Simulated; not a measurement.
# Zr3Hg: a trial structure relaxed, part 2 of 3

Where does Zr3Hg go from the start given, Ni3Sn (D0_19) type (P6_3/mmc, No. 194)?

DFT PBE, scalar-relativistic, plane waves, PAW. Earlier steps stand in the parts before.

## Step 3: Relaxing cell and atoms

input.yaml

```yaml
crystal:
  lattice:
    - [6.2935999949, 0.0, 0.0]
    - [-3.1467999975, 5.4504174768, 0.0]
    - [0.0, 0.0, 5.05158505]
  atoms:
    - { symbol: Zr, position: [0.833, 0.666, 0.25] }
    - { symbol: Zr, position: [0.167, 0.833, 0.75] }
    - { symbol: Zr, position: [0.334, 0.167, 0.25] }
    - { symbol: Zr, position: [0.167, 0.334, 0.75] }
    - { symbol: Zr, position: [0.833, 0.167, 0.25] }
    - { symbol: Zr, position: [0.666, 0.833, 0.75] }
    - { symbol: Hg, position: [0.3333333333, 0.6666666667, 0.25] }
    - { symbol: Hg, position: [0.6666666667, 0.3333333333, 0.75] }
basis:
  ecutwfc: 420
kpoints:
  mp_grid: { grid: [6, 6, 8] }
hamiltonian:
  xc: pbe
scf:
  occupations: { method: gaussian, width: 0.1 }
output:
  forces: true
  stress: true
  eigenvalues: true
relax:
  adjacent_minimum: "off"
  f_tol: 0.01
  max_steps: 80
  cell: { stress_tol: 0.05 }
```

Command:

```
dft run input.yaml --threads 1 --pin off --max-ram 2560MiB --backend cpu --events-out ev --progress --plain --runs-dir out
```

Output:

```text
Warning: RAYON_NUM_THREADS=1 ignored (pool sized by the plan → 1); use --threads N
Engine: dft, aarch64-unknown-linux-gnu
Pseudopotentials: kind: paw
Pseudopotential: Zr, paw, valence charge 12, recommended cutoff 420 eV (normal), Zr.paw
Pseudopotential: Hg, paw, valence charge 20, recommended cutoff 420 eV (normal), Hg.paw
Functional definition: PBE
  parameter kappa = 0.804
  parameter beta = 0.06672455060314922
  exchange = pbe_x(kappa = kappa, mu = beta*pi^2/3)
  correlation = pbe_c(beta = beta)
Crystal: 8 atoms, lattice volume = 173.283 Å³
Basis set: ecut = 420 eV, 3401 PW (Γ), exchange–correlation on 90×90×72 points (8 copies of the dense FFT grid, shifted against one another)
Bands: 68, of which v1, the nominal top of the filled ones, is band 56 counted from 1 (55 counted from 0)
Symmetry: 24 space group operations
Space group: P63/mmc (ITA 194), of the structure as read, at distance tolerance 5.6e-5 Å
k-points: 35 of 288
Non-local potential: Zr, projectors of the file, l = 0: 3, l = 1: 2, l = 2: 2, l = 3: 2
Non-local potential: Hg, projectors of the file, l = 0: 3, l = 1: 2, l = 2: 2, l = 3: 1
PAW form: soft (Blöchl's): semilocal exchange-correlation on the pseudo side does not see the compensation charge
PAW one-centre angular grid: Zr, 590 points (default); XC on 64 Gauss nodes
PAW one-centre angular grid: Hg, 590 points (default); XC on 64 Gauss nodes
Initial density: superposition of atomic densities (neutral atoms: chi_scale 0, normalization atom), corrected by the library's trained network
Initial wavefunctions: pseudopotential atomic-orbital guess
Functional: x = pbe(κ = 0.804, μ = 0.2195149727645171), c = pbe(β = 0.06672455060314922)
SCF iter   1: F=—  HF=-52730.586055 eV  |F-HF|=—  |Δ(HF+E_count)|=         —  Δρ=4.39e-3  dr2=1.10e-1  ethr=1.77e-3  ⟨swp⟩=4.5  Hψ=7536  notcnv=0
preconditioner: auto → Kerker (q_TF=auto, 2.537 Å⁻¹)  [metal: Δε(μ)=0.017 eV  Ē_g=5.790 eV  σ=0.100 eV  W_gap=0.09  n_scr=46 (ndim 8)  ℏωp=19.5 eV  f_vac=0.000  D(μ)=12.86/eV (n_scr^D=136)]
SCF iter   2: F=—  HF=-52730.573651 eV  |F-HF|=—  |Δ(HF+E_count)|=   1.24e-2  Δρ=2.71e-3  dr2=5.09e-2  ethr=9.80e-5  ⟨swp⟩=1.0  Hψ=2765  notcnv=0
SCF iter   3: F=—  HF=-52730.562977 eV  |F-HF|=—  |Δ(HF+E_count)|=   1.07e-2  Δρ=4.04e-4  dr2=2.14e-4  ethr=4.54e-5  ⟨swp⟩=2.0  Hψ=2734  notcnv=0
SCF iter   4: F=—  HF=-52730.562935 eV  |F-HF|=—  |Δ(HF+E_count)|=   4.24e-5  Δρ=1.31e-4  dr2=4.73e-5  ethr=1.91e-7  ⟨swp⟩=2.2  Hψ=3167  notcnv=0
SCF iter   5: F=—  HF=-52730.562817 eV  |F-HF|=—  |Δ(HF+E_count)|=   1.17e-4  Δρ=2.79e-5  dr2=1.45e-6  ethr=4.22e-8  ⟨swp⟩=2.0  Hψ=2633  notcnv=0
SCF iter   6: F=-52730.562817 eV  HF=-52730.562817 eV  |F-HF|=5.22e-8  |Δ(HF+E_count)|=   2.43e-7  Δρ=5.65e-6  dr2=9.33e-8  ethr=8.93e-11  ⟨swp⟩=9.3  Hψ=10028  notcnv=0
SCF 1 converged in 6 iterations: F = -52730.562817 eV  dr2 = 9.33e-8
relax step   1: F+E_penalty+E_count = -52730.56281715 eV  Δ(F+E_penalty+E_count) = +0.000e0 eV  max|allowed force component| = 2.070e-1 eV/Å  Δτ_max = 0.0000 Å  P = +2.226 GPa  Ω = 173.283 Å³  (6 SCF iters, dr2 threshold 1.00e-7 eV, accepted)
Crystal: 8 atoms, lattice volume = 182.986 Å³
Basis set: ecut = 420 eV, 3581 PW (Γ), exchange–correlation on 90×90×72 points (8 copies of the dense FFT grid, shifted against one another)
Initial density: handed on by an earlier stage of this run
Initial wavefunctions: those handed on with the density
iter 1 solved again at ethr=7.87e-4 eV; its pass at ethr=3.10e-3 eV (dr2=8.81e-1 eV) is discarded
SCF iter   1: F=—  HF=-52730.761368 eV  |F-HF|=—  |Δ(HF+E_count)|=         —  Δρ=1.09e-2  dr2=8.88e-1  ethr=7.87e-4  ⟨swp⟩=1.0  Hψ=11025  notcnv=0
preconditioner: auto → Kerker (q_TF=auto, 2.514 Å⁻¹)  [metal: Δε(μ)=0.029 eV  Ē_g=5.759 eV  σ=0.100 eV  W_gap=0.16  n_scr=46 (ndim 8)  ℏωp=19.0 eV  f_vac=0.000  D(μ)=11.60/eV (n_scr^D=130)]
SCF iter   2: F=—  HF=-52730.638315 eV  |F-HF|=—  |Δ(HF+E_count)|=   1.23e-1  Δρ=6.34e-3  dr2=3.52e-1  ethr=7.87e-4  ⟨swp⟩=1.1  Hψ=2384  notcnv=0
SCF iter   3: F=—  HF=-52730.562530 eV  |F-HF|=—  |Δ(HF+E_count)|=   7.58e-2  Δρ=9.91e-4  dr2=4.44e-3  ethr=3.14e-4  ⟨swp⟩=2.0  Hψ=3342  notcnv=0  defer=44
SCF iter   4: F=—  HF=-52730.561396 eV  |F-HF|=—  |Δ(HF+E_count)|=   1.13e-3  Δρ=3.43e-4  dr2=5.18e-4  ethr=3.97e-6  ⟨swp⟩=2.0  Hψ=3015  notcnv=0  defer=45
SCF iter   5: F=—  HF=-52730.561226 eV  |F-HF|=—  |Δ(HF+E_count)|=   1.70e-4  Δρ=7.63e-5  dr2=1.25e-5  ethr=4.62e-7  ⟨swp⟩=2.0  Hψ=2720  notcnv=0  defer=45
SCF iter   6: F=-52730.561224 eV  HF=-52730.561224 eV  |F-HF|=1.24e-7  |Δ(HF+E_count)|=   2.29e-6  Δρ=1.37e-5  dr2=4.28e-7  ethr=7.14e-10  ⟨swp⟩=8.5  Hψ=10393  notcnv=0
SCF 2 converged in 6 iterations: F = -52730.561224 eV  dr2 = 4.28e-7
relax step   2: F+E_penalty+E_count = -52730.56122393 eV  Δ(F+E_penalty+E_count) = +1.593e-3 eV  max|allowed force component| = 2.742e-1 eV/Å  Δτ_max = 0.0431 Å  P = -3.132 GPa  Ω = 182.986 Å³  energy of the carried Pulay correction = -1.676e-3 eV  (6 SCF iters, dr2 threshold 8.00e-7 eV, accepted)
Crystal: 8 atoms, lattice volume = 177.541 Å³
Basis set: ecut = 420 eV, 3485 PW (Γ), exchange–correlation on 90×90×72 points (8 copies of the dense FFT grid, shifted against one another)
iter 1 solved again at ethr=2.14e-4 eV; its pass at ethr=3.10e-3 eV (dr2=2.40e-1 eV) is discarded
SCF iter   1: F=—  HF=-52730.698675 eV  |F-HF|=—  |Δ(HF+E_count)|=         —  Δρ=5.56e-3  dr2=2.40e-1  ethr=2.14e-4  ⟨swp⟩=1.0  Hψ=11054  notcnv=0
preconditioner: auto → Kerker (q_TF=auto, 2.527 Å⁻¹)  [metal: Δε(μ)=0.007 eV  Ē_g=5.521 eV  σ=0.100 eV  W_gap=0.04  n_scr=46 (ndim 8)  ℏωp=19.3 eV  f_vac=0.000  D(μ)=12.48/eV (n_scr^D=136)]
SCF iter   2: F=—  HF=-52730.666144 eV  |F-HF|=—  |Δ(HF+E_count)|=   3.25e-2  Δρ=3.19e-3  dr2=9.30e-2  ethr=2.14e-4  ⟨swp⟩=1.1  Hψ=2384  notcnv=0
SCF iter   3: F=—  HF=-52730.646549 eV  |F-HF|=—  |Δ(HF+E_count)|=   1.96e-2  Δρ=4.89e-4  dr2=1.26e-3  ethr=8.30e-5  ⟨swp⟩=2.0  Hψ=2880  notcnv=0
SCF iter   4: F=—  HF=-52730.646204 eV  |F-HF|=—  |Δ(HF+E_count)|=   3.45e-4  Δρ=1.76e-4  dr2=1.05e-4  ethr=1.12e-6  ⟨swp⟩=2.0  Hψ=3224  notcnv=0
SCF iter   5: F=—  HF=-52730.646117 eV  |F-HF|=—  |Δ(HF+E_count)|=   8.68e-5  Δρ=3.68e-5  dr2=2.67e-6  ethr=9.34e-8  ⟨swp⟩=2.0  Hψ=2695  notcnv=0
SCF iter   6: F=-52730.646116 eV  HF=-52730.646116 eV  |F-HF|=7.36e-9  |Δ(HF+E_count)|=   4.86e-7  Δρ=5.92e-6  dr2=5.87e-8  ethr=7.14e-10  ⟨swp⟩=7.9  Hψ=9454  notcnv=0
SCF 3 converged in 6 iterations: F = -52730.646116 eV  dr2 = 5.87e-8
relax step   3: F+E_penalty+E_count = -52730.64611638 eV  Δ(F+E_penalty+E_count) = -8.489e-2 eV  max|allowed force component| = 3.706e-2 eV/Å  Δτ_max = 0.0233 Å  P = -0.370 GPa  Ω = 177.541 Å³  energy of the carried Pulay correction = -7.467e-4 eV  (6 SCF iters, dr2 threshold 8.00e-7 eV, accepted)
Crystal: 8 atoms, lattice volume = 176.861 Å³
Basis set: ecut = 420 eV, 3473 PW (Γ), exchange–correlation on 90×90×72 points (8 copies of the dense FFT grid, shifted against one another)
iter 1 solved again at ethr=3.63e-6 eV; its pass at ethr=3.10e-3 eV (dr2=4.06e-3 eV) is discarded
SCF iter   1: F=—  HF=-52730.648691 eV  |F-HF|=—  |Δ(HF+E_count)|=         —  Δρ=7.22e-4  dr2=4.29e-3  ethr=3.63e-6  ⟨swp⟩=2.0  Hψ=9038  notcnv=0
preconditioner: auto → Kerker (q_TF=auto, 2.528 Å⁻¹)  [metal: Δε(μ)=0.006 eV  Ē_g=5.640 eV  σ=0.100 eV  W_gap=0.03  n_scr=46 (ndim 8)  ℏωp=19.3 eV  f_vac=0.000  D(μ)=12.43/eV (n_scr^D=136)]
SCF iter   2: F=—  HF=-52730.648140 eV  |F-HF|=—  |Δ(HF+E_count)|=   5.52e-4  Δρ=4.22e-4  dr2=1.72e-3  ethr=3.63e-6  ⟨swp⟩=1.1  Hψ=2385  notcnv=0
SCF iter   3: F=—  HF=-52730.647771 eV  |F-HF|=—  |Δ(HF+E_count)|=   3.69e-4  Δρ=6.97e-5  dr2=2.24e-5  ethr=1.54e-6  ⟨swp⟩=2.0  Hψ=2880  notcnv=0
SCF iter   4: F=—  HF=-52730.647699 eV  |F-HF|=—  |Δ(HF+E_count)|=   7.22e-5  Δρ=2.53e-5  dr2=1.92e-6  ethr=2.00e-8  ⟨swp⟩=2.0  Hψ=2878  notcnv=0
iter 5 did not close the SCF: its close was put off for the readings that it lacked (scf_convergence_deferred on its scf_iter line)
SCF iter   5: F=-52730.647698 eV  HF=-52730.647698 eV  |F-HF|=1.70e-8  |Δ(HF+E_count)|=   5.05e-7  Δρ=5.09e-6  dr2=4.50e-8  ethr=1.71e-9  ⟨swp⟩=2.0  Hψ=2862  notcnv=0
SCF iter   6: F=-52730.647698 eV  HF=-52730.647698 eV  |F-HF|=4.44e-10  |Δ(HF+E_count)|=   6.50e-9  Δρ=8.71e-7  dr2=1.39e-9  ethr=4.02e-11  ⟨swp⟩=1.9  Hψ=6861  notcnv=0
SCF 4 converged in 6 iterations: F = -52730.647698 eV  dr2 = 1.39e-9
relax step   4: F+E_penalty+E_count = -52730.64769807 eV  Δ(F+E_penalty+E_count) = -1.582e-3 eV  max|allowed force component| = 2.768e-3 eV/Å  Δτ_max = 0.0033 Å  P = +0.024 GPa  Ω = 176.861 Å³  energy of the carried Pulay correction = -6.286e-4 eV  (6 SCF iters, dr2 threshold 5.61e-7 eV, accepted)
Crystal: 8 atoms, lattice volume = 176.905 Å³
Basis set: ecut = 420 eV, 3497 PW (Γ), exchange–correlation on 90×90×72 points (8 copies of the dense FFT grid, shifted against one another)
iter 1 solved again at ethr=1.78e-8 eV; its pass at ethr=3.10e-3 eV (dr2=2.00e-5 eV) is discarded
SCF iter   1: F=—  HF=-52730.647749 eV  |F-HF|=—  |Δ(HF+E_count)|=         —  Δρ=9.14e-5  dr2=1.78e-5  ethr=1.78e-8  ⟨swp⟩=3.0  Hψ=11480  notcnv=0
preconditioner: auto → Kerker (q_TF=auto, 2.528 Å⁻¹)  [metal: Δε(μ)=0.005 eV  Ē_g=5.656 eV  σ=0.100 eV  W_gap=0.03  n_scr=46 (ndim 8)  ℏωp=19.3 eV  f_vac=0.000  D(μ)=12.42/eV (n_scr^D=136)]
SCF iter   2: F=—  HF=-52730.647762 eV  |F-HF|=—  |Δ(HF+E_count)|=   1.33e-5  Δρ=5.48e-5  dr2=7.01e-6  ethr=1.59e-8  ⟨swp⟩=1.0  Hψ=2381  notcnv=0
SCF iter   3: F=—  HF=-52730.647761 eV  |F-HF|=—  |Δ(HF+E_count)|=   1.59e-6  Δρ=7.83e-6  dr2=1.67e-7  ethr=6.26e-9  ⟨swp⟩=2.0  Hψ=2877  notcnv=0
iter 4 did not close the SCF: its close was put off for the readings that it lacked (scf_convergence_deferred on its scf_iter line)
SCF iter   4: F=-52730.647761 eV  HF=-52730.647761 eV  |F-HF|=4.51e-9  |Δ(HF+E_count)|=   2.57e-8  Δρ=2.36e-6  dr2=1.14e-8  ethr=1.49e-10  ⟨swp⟩=2.0  Hψ=2930  notcnv=0
iter 5 did not close the SCF: its close was put off for the readings that it lacked (scf_convergence_deferred on its scf_iter line)
SCF iter   5: F=-52730.647761 eV  HF=-52730.647761 eV  |F-HF|=1.31e-10  |Δ(HF+E_count)|=   1.24e-9  Δρ=5.02e-7  dr2=4.23e-10  ethr=1.02e-11  ⟨swp⟩=2.0  Hψ=3052  notcnv=0
SCF iter   6: F=-52730.647761 eV  HF=-52730.647761 eV  |F-HF|=1.46e-11  |Δ(HF+E_count)|=  7.28e-11  Δρ=9.89e-8  dr2=1.75e-11  ethr=1.00e-12  ⟨swp⟩=1.5  Hψ=5946  notcnv=0
SCF 5 converged in 6 iterations: F = -52730.647761 eV  dr2 = 1.75e-11
relax step   5: F+E_penalty+E_count = -52730.64776058 eV  Δ(F+E_penalty+E_count) = -6.251e-5 eV  max|allowed force component| = 5.130e-4 eV/Å  Δτ_max = 0.0003 Å  P = +0.005 GPa  Ω = 176.905 Å³  energy of the carried Pulay correction = -6.363e-4 eV  (6 SCF iters, dr2 threshold 2.83e-8 eV, accepted)
Initial wavefunctions: pseudopotential atomic-orbital guess (no wavefunctions were taken with the density)
iter 1 solved again at ethr=1.77e-7 eV; its pass at ethr=3.10e-3 eV (dr2=1.98e-4 eV) is discarded
SCF iter   1: F=—  HF=-52730.648367 eV  |F-HF|=—  |Δ(HF+E_count)|=         —  Δρ=1.67e-4  dr2=1.65e-6  ethr=1.77e-7  ⟨swp⟩=3.0  Hψ=13134  notcnv=0
SCF iter   2: F=—  HF=-52730.648411 eV  |F-HF|=—  |Δ(HF+E_count)|=   4.32e-5  Δρ=8.51e-5  dr2=4.25e-7  ethr=1.48e-9  ⟨swp⟩=2.3  Hψ=3969  notcnv=0
SCF iter   3: F=—  HF=-52730.648447 eV  |F-HF|=—  |Δ(HF+E_count)|=   3.67e-5  Δρ=1.83e-6  dr2=8.51e-10  ethr=3.80e-10  ⟨swp⟩=2.7  Hψ=4205  notcnv=0
iter 4 did not close the SCF: its close was put off for the readings that it lacked (scf_convergence_deferred on its scf_iter line)
SCF iter   4: F=-52730.648447 eV  HF=-52730.648447 eV  |F-HF|=2.76e-10  |Δ(HF+E_count)|=   6.99e-9  Δρ=3.98e-7  dr2=7.19e-11  ethr=1.00e-12  ⟨swp⟩=2.0  Hψ=4314  notcnv=0
iter 5 did not close the SCF: its close was put off for the readings that it lacked (scf_convergence_deferred on its scf_iter line)
SCF iter   5: F=-52730.648447 eV  HF=-52730.648447 eV  |F-HF|=7.28e-12  |Δ(HF+E_count)|=  2.69e-10  Δρ=4.98e-8  dr2=4.64e-12  ethr=1.00e-12  ⟨swp⟩=1.0  Hψ=2380  notcnv=0
iter 6 did not close the SCF: its close was put off for the readings that it lacked (scf_convergence_deferred on its scf_iter line)
SCF iter   6: F=-52730.648447 eV  HF=-52730.648447 eV  |F-HF|=1.46e-11  |Δ(HF+E_count)|=  7.28e-12  Δρ=8.96e-9  dr2=1.77e-13  ethr=1.00e-12  ⟨swp⟩=1.0  Hψ=2380  notcnv=0
iter 7 did not close the SCF: its close was put off for the readings that it lacked (scf_convergence_deferred on its scf_iter line)
SCF iter   7: F=-52730.648447 eV  HF=-52730.648447 eV  |F-HF|=2.18e-11  |Δ(HF+E_count)|=  7.28e-12  Δρ=1.36e-9  dr2=4.61e-15  ethr=1.00e-12  ⟨swp⟩=1.0  Hψ=2380  notcnv=0
SCF iter   8: F=-52730.648447 eV  HF=-52730.648447 eV  |F-HF|=2.91e-11  |Δ(HF+E_count)|=  2.18e-11  Δρ=4.38e-10  dr2=8.58e-16  ethr=1.00e-12  ⟨swp⟩=1.1  Hψ=4995  notcnv=0
SCF 6 converged in 8 iterations: F = -52730.648447 eV  dr2 = 8.58e-16
relax step   6: F+E_penalty+E_count = -52730.64844724 eV  Δ(F+E_penalty+E_count) = -6.867e-4 eV  max|allowed force component| = 4.504e-4 eV/Å  Δτ_max = 0.0000 Å  P = +0.005 GPa  Ω = 176.905 Å³  stress off target by 1.34e-2 GPa  SCF on the basis re-selected at this cell (its energy is not comparable with the rows above)  (8 SCF iters)
basis re-selected at this cell: Δ(F+E_penalty+E_count) = -6.867e-4 eV, ΔP = -0.000 GPa vs the last step (what re-selecting the basis moved, of the pressure what is left beyond the Pulay correction that the steps carried, after the strain that the cell walked since its last selection, with what the two solves' SCF thresholds leave and, on support functions, any second-order correction that the steps lacked; it is no measure of the basis error at this ecutwfc). This SCF's stress stands 1.34e-2 GPa from its target on what of the cell is left free (relax.cell.stress_tol is 5.00e-2 GPa) and its largest allowed force component is 4.50e-4 eV/Å (relax.f_tol is 1.00e-2 eV/Å): within both
SCF converged after 8 iterations
Free energy (F): -52730.648447 eV
Harris-Foulkes:  -52730.648447 eV  (|F-HF|=2.91e-11)
Internal energy: -52730.586343 eV  (E = F + TS)
E sigma→0 (E₀):  -52730.617395 eV
Entropy (-TS):   -0.062105 eV (-7.763 meV/atom)
Fermi energy:    15.069303 eV
--- Per-component energies (eV) ---
  E_band       = -1271.382226
  E_kinetic    = 3204.363436
  E_local      = -9106.875257  (includes V_loc(G=0)·N_el)
  E_nonlocal   = 621.676602
  E_hartree    = 3520.562015
  E_xc         = -1413.385533
  E_vxc        = -1674.006942  (∫ρ·V_xc dr)
  E_paw        = -37608.568461  (= ΣΔE_a)
  E_vpaw       = -1357.666075  (= ΣTr[D̂ρ^β])
  E_aug_tail   = 0.001979  (compensation charges beyond the density's cutoff)
  E_ewald      = -11948.361124
  E_smearing   = -0.062105  (= −TS)
  E_closure    = 0.000000  (closes the sum)
  Σ components = -52730.648447   (vs F -52730.648447, Δ=0.00e0)
--- Forces (eV/Å), atoms counted from 1 ---
  atom   1  Zr    -0.00000000     0.00045043     0.00000000
  atom   2  Zr    -0.00039008     0.00022521     0.00000000
  atom   3  Zr    -0.00039008    -0.00022521     0.00000000
  atom   4  Zr     0.00000000    -0.00045043     0.00000000
  atom   5  Zr     0.00039008    -0.00022521    -0.00000000
  atom   6  Zr     0.00039008     0.00022521    -0.00000000
  atom   7  Hg     0.00000000     0.00000000     0.00000000
  atom   8  Hg    -0.00000000     0.00000000    -0.00000000
  max |Σ_I F_I| component: 2.37e-18 eV/Å
--- Stress (GPa, compression-positive) ---
        0.000288       0.000000       0.000000
        0.000000       0.000288      -0.000000
        0.000000      -0.000000       0.013351
  P = ⅓ Tr σ = 0.0046 GPa (0.046 kbar)
--- Band table (eV; the first three rows and the last of 35) ---
  k-point 0: bands = ["-100.0791", "-100.0791", "-48.4830", "-48.4830", "-48.4829", "-48.4829", "-48.4740", "-48.4739", "-33.5876", "-33.4864", "-33.4675", "-33.4675", "-33.4186", "-33.4186", "-12.0828", "-11.9640", "-11.9182", "-11.7951", "-11.7951", "-11.7363", "-11.7363", "-11.6791", "-11.6791", "-11.4607", "-11.3550", "-11.3550", "-11.2776", "-11.2406", "-11.1727", "-11.1727", "-11.1686", "-11.1686", "7.7831", "7.8096", "7.8096", "7.8323", "7.8854", "7.8854", "7.8970", "7.8970", "7.9527", "8.1511", "8.1511", "9.6432", "12.5753", "12.7018", "13.3595", "13.4947", "13.4947", "14.1176", "14.1176", "14.2735", "14.2735", "14.8479", "14.8479", "14.8501", "15.3120", "15.3401", "15.8969", "15.8969", "16.0658", "16.1755", "16.1755", "18.3043", "18.3043", "18.4892", "18.4892", "18.5674"]
  k-point 1: bands = ["-100.0791", "-100.0791", "-48.4830", "-48.4830", "-48.4829", "-48.4829", "-48.4740", "-48.4739", "-33.5838", "-33.4902", "-33.4656", "-33.4656", "-33.4204", "-33.4204", "-12.0796", "-11.9848", "-11.8785", "-11.8329", "-11.8329", "-11.7555", "-11.7555", "-11.6253", "-11.6253", "-11.4525", "-11.3498", "-11.3498", "-11.3019", "-11.2492", "-11.1733", "-11.1733", "-11.1685", "-11.1685", "7.8133", "7.8133", "7.8235", "7.8235", "7.8347", "7.8366", "7.9575", "7.9575", "8.0075", "8.1375", "8.1375", "9.5911", "12.4942", "12.7973", "13.1910", "13.5894", "13.5894", "14.0619", "14.0619", "14.2870", "14.2870", "14.6481", "14.8263", "14.8263", "15.2025", "15.7871", "16.0627", "16.0627", "16.1022", "16.1022", "16.1733", "18.3254", "18.3254", "18.3495", "18.3495", "18.3846"]
  k-point 2: bands = ["-100.0791", "-100.0791", "-48.4829", "-48.4829", "-48.4829", "-48.4829", "-48.4740", "-48.4739", "-33.5729", "-33.5013", "-33.4603", "-33.4603", "-33.4258", "-33.4258", "-12.0708", "-12.0083", "-11.8777", "-11.8777", "-11.8013", "-11.8013", "-11.8013", "-11.5353", "-11.5353", "-11.4291", "-11.3704", "-11.3434", "-11.3434", "-11.2735", "-11.1748", "-11.1748", "-11.1692", "-11.1692", "7.7770", "7.7770", "7.8186", "7.8186", "7.8429", "7.8799", "8.0054", "8.0054", "8.1031", "8.1031", "8.2623", "9.4718", "12.0817", "12.7167", "13.4006", "13.8119", "13.8119", "13.9510", "13.9510", "14.3834", "14.3834", "14.5126", "14.7864", "14.7864", "14.9590", "15.9360", "15.9360", "16.3581", "16.3581", "16.4399", "16.4914", "17.9072", "18.1146", "18.1146", "18.2614", "18.2614"]
  k-point 34: bands = ["-100.0791", "-100.0791", "-48.4829", "-48.4829", "-48.4829", "-48.4829", "-48.4740", "-48.4740", "-33.4964", "-33.4964", "-33.4841", "-33.4841", "-33.4431", "-33.4431", "-11.8524", "-11.8524", "-11.8093", "-11.8093", "-11.7633", "-11.7633", "-11.5847", "-11.5847", "-11.5519", "-11.5519", "-11.4308", "-11.4308", "-11.3866", "-11.3866", "-11.2997", "-11.2997", "-11.2431", "-11.2431", "7.9482", "7.9482", "7.9750", "7.9750", "7.9870", "7.9870", "8.0064", "8.0064", "8.0582", "8.0582", "9.8122", "9.8122", "12.0586", "12.0586", "12.9148", "12.9148", "13.6145", "13.6145", "14.3291", "14.3291", "14.6041", "14.6041", "14.6303", "14.6303", "15.1016", "15.1016", "15.7600", "15.7600", "16.5111", "16.5111", "16.6783", "16.6783", "17.4726", "17.4726", "17.5455", "17.5455"]
--- Relaxed structure (5 steps of the walk, 5 accepted, 1 SCFs on fresh bases) ---
  F+E_penalty+E_count = -52730.64844724 eV   max|allowed force component| = 4.504e-4 eV/Å   (the final SCF, on the basis selected at the relaxed cell)
  cell:  # Å, volume = 176.9048 Å³
    - [6.254672792243858, 2.868910985921987e-11, 1.4669326414027712e-29]
    - [-3.1273363961467746, 5.416705530428186, 2.769589871922843e-18]
    - [3.490165000316688e-34, 2.566926084318119e-18, 5.221555024562627]
  atoms:
    - { symbol: Zr, position: [0.8315064368888624, 0.6630128737777247, 0.25000000000000006] }
    - { symbol: Zr, position: [0.1684935631111376, 0.8315064368888623, 0.75] }
    - { symbol: Zr, position: [0.33698712622227533, 0.16849356311113767, 0.25000000000000006] }
    - { symbol: Zr, position: [0.16849356311113767, 0.33698712622227533, 0.75] }
    - { symbol: Zr, position: [0.8315064368888624, 0.16849356311113764, 0.25000000000000006] }
    - { symbol: Zr, position: [0.6630128737777247, 0.831506436888862, 0.75] }
    - { symbol: Hg, position: [0.3333333333333333, 0.6666666666666667, 0.25000000000000006] }
    - { symbol: Hg, position: [0.6666666666666667, 0.3333333333333333, 0.75] }
```

It took 2.4 min on 1 thread of Arm Neoverse V2, shared host; peak memory 0.63 GiB.

Step by step:

```
step  E - E(step 1) (eV/cell)  largest force component (eV/Å)  pressure (GPa)  volume (Å³)
   1                   0.0000                          0.2070            2.23       173.28
   2                   0.0016                          0.2742           -3.13       182.99
   3                  -0.0833                          0.0371           -0.37       177.54
   4                  -0.0849                          0.0028            0.02       176.86
   5                  -0.0849                          0.0005            0.00       176.90
   6                  -0.0856                          0.0004            0.00       176.90
```

Step 1 is the start. Step 6 repeats the geometry before it on a plane-wave basis chosen anew for that cell, so its energy need not be comparable with the rows above.

|  | before | after | change |
| --- | --- | --- | --- |
| a (Å) | 6.294 | 6.255 | -0.6 % |
| b (Å) | 6.294 | 6.255 | -0.6 % |
| c (Å) | 5.052 | 5.222 | +3.4 % |
| volume (Å³/atom) | 21.66 | 22.11 | +2.1 % |
| shortest distance (Å) | 3.109 | 3.093 | -0.5 % |
| space group (0.01 Å) | P6_3/mmc | P6_3/mmc | same |

The run keeps the 24 symmetry operations of the start, so it could not have lowered the symmetry.

(Continued in part 3 of 3.)
